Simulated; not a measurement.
# RaSi2 (AlB2 type): the equilibrium volume

Aim: the volume at which the pressure of RaSi2 (AlB2 type) vanishes. The cell was built by placing the elements on the sites of a structure type; the runs don't test whether it is the stable form.

Computed with an electronic-structure code (DFT PBE, scalar-relativistic, plane waves, PAW, unless a step's input says otherwise).

## 1. Starting point

The structure is hexagonal, space group P6/mmm (No. 191). Conventional cell: a = 4.845 Å, b = 4.845 Å, c = 5.246 Å, α = 90.00°, β = 90.00°, γ = 120.00°. Ra (site symmetry 6/mmm) has 12 Si at 3.83 Å as nearest neighbours. Around Si (site symmetry -6m2) lie 3 Si at 2.80 Å and 6 Ra at 3.83 Å.

Coordinates:

```
CELL_PARAMETERS angstrom
4.84467 0.00000 0.00000
-2.42233 4.19560 0.00000
0.00000 0.00000 5.24562
ATOMIC_POSITIONS crystal
Ra 0.00000 0.00000 0.00000
Si 0.33333 0.66667 0.50000
Si 0.66667 0.33333 0.50000
```

## 2. At the starting volume (PBE, 4×4×4 mesh)

The input, input.yaml:

```yaml
crystal:
  lattice:
    - [4.8446651978, 0.0, 0.0]
    - [-2.4223325989, 4.1956031341, 0.0]
    - [0.0, 0.0, 5.2456196852]
  atoms:
    - { symbol: Ra, position: [0.0, 0.0, 0.0] }
    - { symbol: Si, position: [0.3333333333, 0.6666666667, 0.5] }
    - { symbol: Si, position: [0.6666666667, 0.3333333333, 0.5] }
basis:
  ecutwfc: 600
  ecutrho_ratio: 5
kpoints:
  mp_grid: { grid: [4, 4, 4] }
hamiltonian:
  xc: pbe
scf:
  occupations: { method: gaussian, width: 0.05 }
output:
  forces: true
  stress: true
  eigenvalues: true
```

Command:

```sh
$ dft run input.yaml --threads 2 --pin off --max-ram 3072MiB --backend cpu --events-out ev --progress --plain --runs-dir out
```

Log (excerpt; [...] marks lines left out):

```text
Warning: RAYON_NUM_THREADS=2 ignored (pool sized by the plan → 2); use --threads N
[...]
Pseudopotentials: kind: paw
Pseudopotential: Ra, paw, valence charge 20, recommended cutoff 540 eV (normal), Ra.paw
Pseudopotential: Si, paw, valence charge 4, recommended cutoff 420 eV (normal), Si.paw
Functional definition: PBE
[...]
Crystal: 3 atoms, lattice volume = 106.624 Å³
Basis set: ecut = 600 eV, 3549 PW (Γ), exchange–correlation on 90×90×96 points (8 copies of the dense FFT grid, shifted against one another)
Bands: 18, of which v1, the nominal top of the filled ones, is band 14 counted from 1 (13 counted from 0)
Symmetry: 24 space group operations
Space group: P6/mmm (ITA 191), of the structure as read, at distance tolerance 4.7e-5 Å
[...]
Free energy (F): -16629.777690 eV
[...]
E sigma→0 (E₀):  -16629.777690 eV
Entropy (-TS):   -0.000001 eV (-0.000 meV/atom)
Fermi energy:    6.563108 eV
[...]
--- Forces (eV/Å), atoms counted from 1 ---
  atom   1  Ra     0.00000000     0.00000000     0.00000000
  atom   2  Si     0.00000000     0.00000000     0.00000000
  atom   3  Si     0.00000000    -0.00000000     0.00000000
[...]
--- Stress (GPa, compression-positive) ---
       -7.645762      -0.000000       0.000000
        0.000000      -7.645762       0.000000
        0.000000       0.000000      -3.854811
  P = ⅓ Tr σ = -6.3821 GPa (-63.821 kbar)
--- Band table (eV; the first three rows and the last of 12) ---
  k-point 0: bands = ["-57.3013", "-57.3013", "-57.2955", "-57.2939", "-57.2939", "-23.2452", "-4.9706", "-4.8732", "-4.8732", "-2.1931", "3.6650", "5.1209", "5.1209", "5.5122", "6.9189", "8.4702", "8.4702", "9.6606"]
[...]
```

Wall time 2 s (2 threads of Intel Xeon Platinum 8259CL at 2.50GHz (Skylake/Cascade Lake), shared host); peak memory 0.62 GiB.

This gives: volume 35.541 Å³/atom, pressure -6.38 GPa, metallic.

## 3. Shape and atoms relaxed at this volume (PBE, 4×4×4 mesh)

Changes to input.yaml since step 2:

```diff
@@ -22 +22,5 @@
   eigenvalues: true
+relax:
+  f_tol: 0.04
+  max_steps: 40
+  cell: { stress_tol: 0.4, fix: [volume] }
```

Command:

```sh
$ dft run input.yaml --threads 2 --pin off --max-ram 3072MiB --backend cpu --events-out ev --progress --plain --runs-dir out
```

Log:

```text
Warning: RAYON_NUM_THREADS=2 ignored (pool sized by the plan → 2); use --threads N
Engine: dft, x86_64-unknown-linux-gnu
[... 4 set-up lines as earlier in the session ...]
  parameter kappa = 0.804
  parameter beta = 0.06672455060314922
  exchange = pbe_x(kappa = kappa, mu = beta*pi^2/3)
  correlation = pbe_c(beta = beta)
Crystal: 3 atoms, lattice volume = 106.624 Å³
Basis set: ecut = 600 eV, 3549 PW (Γ), exchange–correlation on 90×90×96 points (8 copies of the dense FFT grid, shifted against one another)
Bands: 18, of which v1, the nominal top of the filled ones, is band 14 counted from 1 (13 counted from 0)
[... 2 set-up lines as earlier in the session ...]
k-points: 12 of 64
Non-local potential: Ra, projectors of the file, l = 0: 3, l = 1: 3, l = 2: 3, l = 3: 3
Non-local potential: Si, projectors of the file, l = 0: 2, l = 1: 2, l = 2: 2
PAW form: soft (Blöchl's): semilocal exchange-correlation on the pseudo side does not see the compensation charge
PAW one-centre angular grid: Ra, 590 points (default); XC on 64 Gauss nodes
PAW one-centre angular grid: Si, 110 points (default); XC on 64 Gauss nodes
Initial density: superposition of atomic densities (chi_scale 0.1, normalization cell, long waves kept (reshape's long-wave potential 0.00 eV rms))
Initial wavefunctions: pseudopotential atomic-orbital guess
Functional: x = pbe(κ = 0.804, μ = 0.2195149727645171), c = pbe(β = 0.06672455060314922)
SCF iter   1: F=—  HF=-16629.848464 eV  |F-HF|=—  |Δ(HF+E_count)|=         —  Δρ=1.51e-2  dr2=3.45e-1  ethr=3.10e-3  ⟨swp⟩=6.8  Hψ=1259  notcnv=0
preconditioner: auto → Resta (q_TF=auto, 2.183 Å⁻¹)  ε∞=3.6  [insulator: Δε(μ)=0.237 eV  Ē_g=8.927 eV  σ=0.050 eV  W_gap=1.00  n_scr=20 (ndim 8)  ℏωp=14.4 eV  f_vac=0.000  D(μ)=0.01/eV (n_scr^D=0)  ε∞_Penn≈3.6]
SCF iter   2: F=—  HF=-16629.786652 eV  |F-HF|=—  |Δ(HF+E_count)|=   6.18e-2  Δρ=8.74e-3  dr2=1.02e-1  ethr=1.23e-3  ⟨swp⟩=3.0  Hψ=383  notcnv=0  defer=1
SCF iter   3: F=—  HF=-16629.776503 eV  |F-HF|=—  |Δ(HF+E_count)|=   1.01e-2  Δρ=1.43e-3  dr2=3.90e-3  ethr=3.65e-4  ⟨swp⟩=3.0  Hψ=407  notcnv=0  defer=1
SCF iter   4: F=—  HF=-16629.777583 eV  |F-HF|=—  |Δ(HF+E_count)|=   1.08e-3  Δρ=2.45e-4  dr2=9.34e-5  ethr=1.39e-5  ⟨swp⟩=2.0  Hψ=283  notcnv=0  defer=1
SCF iter   5: F=—  HF=-16629.777686 eV  |F-HF|=—  |Δ(HF+E_count)|=   1.04e-4  Δρ=5.95e-5  dr2=5.51e-6  ethr=3.33e-7  ⟨swp⟩=2.0  Hψ=320  notcnv=0  defer=1
SCF iter   6: F=-16629.777690 eV  HF=-16629.777690 eV  |F-HF|=5.24e-9  |Δ(HF+E_count)|=   4.15e-6  Δρ=8.13e-6  dr2=9.63e-8  ethr=3.57e-10  ⟨swp⟩=6.9  Hψ=1375  notcnv=0
SCF 1 converged in 6 iterations: F = -16629.777690 eV  dr2 = 9.63e-8
relax step   1: F+E_penalty+E_count = -16629.77769034 eV  Δ(F+E_penalty+E_count) = +0.000e0 eV  max|allowed force component| = 2.591e-16 eV/Å  Δτ_max = 0.0000 Å  P = -6.382 GPa  Ω = 106.624 Å³  fix = [volume]  reactions: volume -6.382 GPa  (6 SCF iters, dr2 threshold 1.00e-7 eV, accepted)
[... 11 lines left out ...]
relax step   2: F+E_penalty+E_count = -16629.84362695 eV  Δ(F+E_penalty+E_count) = -6.594e-2 eV  max|allowed force component| = 2.097e-16 eV/Å  Δτ_max = 0.0000 Å  P = -6.463 GPa  Ω = 106.624 Å³  energy of the carried Pulay correction = -4.203e-6 eV  fix = [volume]  reactions: volume -6.463 GPa  (5 SCF iters, dr2 threshold 3.00e-7 eV, accepted)
[... 8 lines left out ...]
relax step   3: F+E_penalty+E_count = -16629.85181618 eV  Δ(F+E_penalty+E_count) = -8.189e-3 eV  max|allowed force component| = 2.961e-16 eV/Å  Δτ_max = 0.0000 Å  P = -6.500 GPa  Ω = 106.624 Å³  energy of the carried Pulay correction = -6.048e-6 eV  fix = [volume]  reactions: volume -6.500 GPa  (4 SCF iters, dr2 threshold 3.00e-7 eV, accepted)
[... 9 lines left out ...]
relax step   4: F+E_penalty+E_count = -16629.85182716 eV  Δ(F+E_penalty+E_count) = -1.098e-5 eV  max|allowed force component| = 1.850e-16 eV/Å  Δτ_max = 0.0000 Å  P = -6.500 GPa  Ω = 106.624 Å³  fix = [volume]  reactions: volume -6.500 GPa  stress off target by 4.15e-2 GPa on what of the cell is left free  SCF on the basis re-selected at this cell (its energy is not comparable with the rows above)  (4 SCF iters)
basis re-selected at this cell: Δ(F+E_penalty+E_count) = -1.098e-5 eV, ΔP = -0.000 GPa vs the last step (what re-selecting the basis moved, of the pressure what is left beyond the Pulay correction that the steps carried, after the strain that the cell walked since its last selection, with what the two solves' SCF thresholds leave and, on support functions, any second-order correction that the steps lacked; it is no measure of the basis error at this ecutwfc). The dense FFT grid was sized anew with the basis: this SCF ran on 45×45×50 points, the steps before it on 45×45×48, so part of this shift can come from that change (see relax.cell in the input reference). This SCF's stress stands 4.15e-2 GPa from its target on what of the cell is left free (relax.cell.stress_tol is 4.00e-1 GPa) and its largest allowed force component is 1.85e-16 eV/Å (relax.f_tol is 4.00e-2 eV/Å): within both
SCF converged after 4 iterations
Free energy (F): -16629.851827 eV
Harris-Foulkes:  -16629.851827 eV  (|F-HF|=5.80e-9)
Internal energy: -16629.849818 eV  (E = F + TS)
E sigma→0 (E₀):  -16629.850823 eV
Entropy (-TS):   -0.002009 eV (-0.670 meV/atom)
Fermi energy:    6.706494 eV
--- Per-component energies (eV) ---
  E_band       = -619.581077
  E_kinetic    = 394.798492
  E_local      = -3498.775855  (includes V_loc(G=0)·N_el)
  E_nonlocal   = 535.504473
  E_hartree    = 1328.390628
  E_xc         = -704.460706
  E_vxc        = -282.437992  (∫ρ·V_xc dr)
  E_paw        = -12452.347597  (= ΣΔE_a)
  E_vpaw       = -425.451725  (= ΣTr[D̂ρ^β])
  E_aug_tail   = 0.000228  (compensation charges beyond the density's cutoff)
  E_ewald      = -2232.959480
  E_smearing   = -0.002009  (= −TS)
  E_closure    = -0.000000  (closes the sum)
  Σ components = -16629.851827   (vs F -16629.851827, Δ=0.00e0)
--- Forces (eV/Å), atoms counted from 1 ---
  atom   1  Ra     0.00000000    -0.00000000     0.00000000
  atom   2  Si     0.00000000     0.00000000    -0.00000000
  atom   3  Si     0.00000000    -0.00000000     0.00000000
  max |Σ_I F_I| component: 4.73e-30 eV/Å
--- Stress (GPa, compression-positive) ---
       -6.520871      -0.000000      -0.000000
        0.000000      -6.520871       0.000000
       -0.000000       0.000000      -6.458603
  P = ⅓ Tr σ = -6.5001 GPa (-65.001 kbar)
--- Band table (eV; the first three rows and the last of 12) ---
  k-point 0: bands = ["-57.4311", "-57.4311", "-57.4196", "-57.4196", "-57.4189", "-23.3656", "-5.0729", "-4.9538", "-4.9538", "-2.3114", "4.2529", "5.2561", "5.2866", "5.2866", "6.4787", "8.7204", "8.7204", "9.9511"]
  k-point 1: bands = ["-57.4311", "-57.4311", "-57.4196", "-57.4196", "-57.4189", "-23.3653", "-5.1867", "-4.9507", "-4.9507", "-2.0406", "4.1320", "4.2992", "5.3540", "5.3540", "7.8296", "8.2730", "8.2730", "9.4417"]
  k-point 2: bands = ["-57.4311", "-57.4311", "-57.4196", "-57.4196", "-57.4189", "-23.3650", "-5.2875", "-4.9476", "-4.9476", "-1.7614", "3.4622", "4.3479", "5.4275", "5.4275", "7.9677", "7.9677", "9.0520", "9.0673"]
  k-point 11: bands = ["-57.4311", "-57.4311", "-57.4196", "-57.4196", "-57.4189", "-23.3520", "-5.2673", "-5.1161", "-5.0786", "-0.9340", "0.5734", "4.1161", "5.4035", "6.3467", "8.1342", "9.5252", "9.6369", "10.5550"]
--- Relaxed structure (3 steps of the walk, 3 accepted, 1 SCFs on fresh bases) ---
  F+E_penalty+E_count = -16629.85182716 eV   max|allowed force component| = 1.850e-16 eV/Å   (the final SCF, on the basis selected at the relaxed cell)
  cell:  # Å, volume = 106.6240 Å³
    - [4.701163829783848, 0.0, 0.0]
    - [-2.350581914891924, 4.071327303945354, 0.0]
    - [0.0, 0.0, 5.570748694787478]
  atoms:
    - { symbol: Ra, position: [7.540730831636074e-35, -6.120470669968309e-35, 0.0] }
    - { symbol: Si, position: [0.3333333333333333, 0.6666666666666666, 0.5000000000000001] }
    - { symbol: Si, position: [0.6666666666666666, 0.3333333333333333, 0.5000000000000001] }
```

Run time: 8.2 s. Hardware: 2 threads of Intel Xeon Platinum 8259CL at 2.50GHz (Skylake/Cascade Lake), shared host; peak memory 0.65 GiB.

Relaxation path:

```tsv
step	energy from step 1 (meV/atom)	largest force component (eV/Å)	pressure (GPa)	volume (Å³/atom)
1	0.0	0.000	-6.38	35.541
2	-22.0	0.000	-6.46	35.541
3	-24.7	0.000	-6.50	35.541
4	-24.7	0.000	-6.50	35.541
```

Step 1 is the start. Step 4 repeats the geometry before it on a plane-wave basis chosen anew for the final cell, which leaves the energy as it was.

This gives: volume 35.541 Å³/atom, pressure -6.50 GPa, no gap.

[end of part 1 of 4]
